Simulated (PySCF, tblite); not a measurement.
# C4H13FGeSi2: geometry, infrared bands and NMR shifts

What infrared bands and NMR shifts should C4H13FGeSi2 (`C/C(F)=C/[C]([SiH3])([SiH3])[GeH3]`) show?

Computed with tblite 0.8.0 and PySCF 2.14.0, with density-fitted response routines of our own, on a single molecule in the gas phase. Atoms are numbered from 0 throughout.

**1. The starting structure**

21 atoms, charge 0, multiplicity 1; geometry from: force field or distance geometry start.

Bonds of the start (Å): C0–C1 1.50, C1–F2 1.38, C1–C3 1.34, C3–C4 1.53, C4–Si5 1.89, C4–Si6 1.87, C4–Ge7 1.95, C0–H8 1.11, C0–H9 1.10, C0–H10 1.11, C3–H11 1.07, Si5–H12 1.47, Si5–H13 1.46, Si5–H14 1.46, Si6–H15 1.48, Si6–H16 1.47, Si6–H17 1.48, Ge7–H18 1.56, Ge7–H19 1.55, Ge7–H20 1.54.

**2. Geometry optimisation with GFN2-xTB**

The job: settings as JSON, then the geometry in Å.

```
{"job": {"kind": "relax", "xc": "GFN2-xTB", "basis": "xTB"}, "charge": 0, "multiplicity": 1}
C      3.009800     0.610800    -0.877500
C      1.786900     0.177800    -0.119300
F      1.979000    -0.410700     1.110500
C      0.558300     0.361300    -0.629600
C     -0.719800    -0.065000     0.090200
Si    -2.204800     0.331500    -1.002900
Si    -0.951200     0.867200     1.696500
Ge    -0.740300    -1.983300     0.425300
H      2.961600     1.705200    -1.056800
H      3.916500     0.383200    -0.294100
H      3.044800     0.077800    -1.850900
H      0.480400     0.820500    -1.598000
H     -2.248700     1.779300    -1.255900
H     -3.433000    -0.079000    -0.322100
H     -2.085100    -0.384300    -2.272000
H      0.094000     0.504100     2.676600
H     -0.902800     2.314700     1.448700
H     -2.258900     0.510400     2.280700
H     -2.145000    -2.388800     0.961300
H     -0.460700    -2.742000    -0.896500
H      0.310100    -2.373800     1.485100
```

Launch:

```
> OMP_NUM_THREADS=1 python probes_run.py task.json out
```

One launch serves the whole session: the jobs run in the order shown.

**Question.** This job is followed by: GFN2-xTB harmonic vibrations, gas phase; GIAO PBE0/pcSseg-1 NMR shielding, non-relativistic, gas phase. What will the session give for the following? strongest single infrared mode (GFN2-xTB); zero-point energy (GFN2-xTB); ¹³C shifts against TMS (PBE0/pcSseg-1); ¹H shifts against TMS (PBE0/pcSseg-1, means over atoms taken as alike); ¹⁹F shifts against CFCl3 (PBE0/pcSseg-1); ²⁹Si shifts against TMS (PBE0/pcSseg-1, means over atoms taken as alike); ⁷³Ge shifts against GeMe4 (PBE0/pcSseg-1); surface potential, least and greatest.

As calculated:

```
                                                                quantity                         value
                               strongest single infrared mode (GFN2-xTB)         2239 cm⁻¹, 687 km/mol
                                            zero-point energy (GFN2-xTB)                 86.7 kcal/mol
                                  ¹³C shifts against TMS (PBE0/pcSseg-1)  168.6, 112.9, 21.0, -2.1 ppm
  ¹H shifts against TMS (PBE0/pcSseg-1, means over atoms taken as alike)    4.71, 4.04, 4.03, 2.03 ppm
                                ¹⁹F shifts against CFCl3 (PBE0/pcSseg-1)                    -102.1 ppm
²⁹Si shifts against TMS (PBE0/pcSseg-1, means over atoms taken as alike)                     -60.2 ppm
                               ⁷³Ge shifts against GeMe4 (PBE0/pcSseg-1)                      -202 ppm
                                   surface potential, least and greatest            -0.68 V and 1.07 V
```

What this shows: The optimisation took 124 steps and gained 0.403 eV; among the close pairs (by a distance rule), Ge7–H19 changed most, from 1.550 to 1.500 Å. No mode is imaginary among the 57: a minimum at this level. The strongest single mode, at 2239 cm⁻¹, moves mainly H16 and H12. GFN2-xTB is a fitted tight-binding method: band positions and strengths are rough. Its intensities can rank the bands wrongly. H11 (hydrogen on an alkene CH) lies farthest downfield among hydrogen, at 4.71 ppm; a vinylic proton, deshielded by the sp2 carbon and the C=C anisotropy. At PBE0/pcSseg-1: The largest span, 259 ppm, is at Ge7, where the paramagnetic term is -1222 ppm. Spin-orbit coupling is left out, which matters for shieldings and couplings at and beside the heavy atoms.

Wall-clock times with 21 atoms in the input: PBE0/pcSseg-1 NMR shielding in PySCF, 2.2 min, on one thread of Arm Neoverse N1. Each time covers all that its run computed. The hosts were shared, so the times are rough.
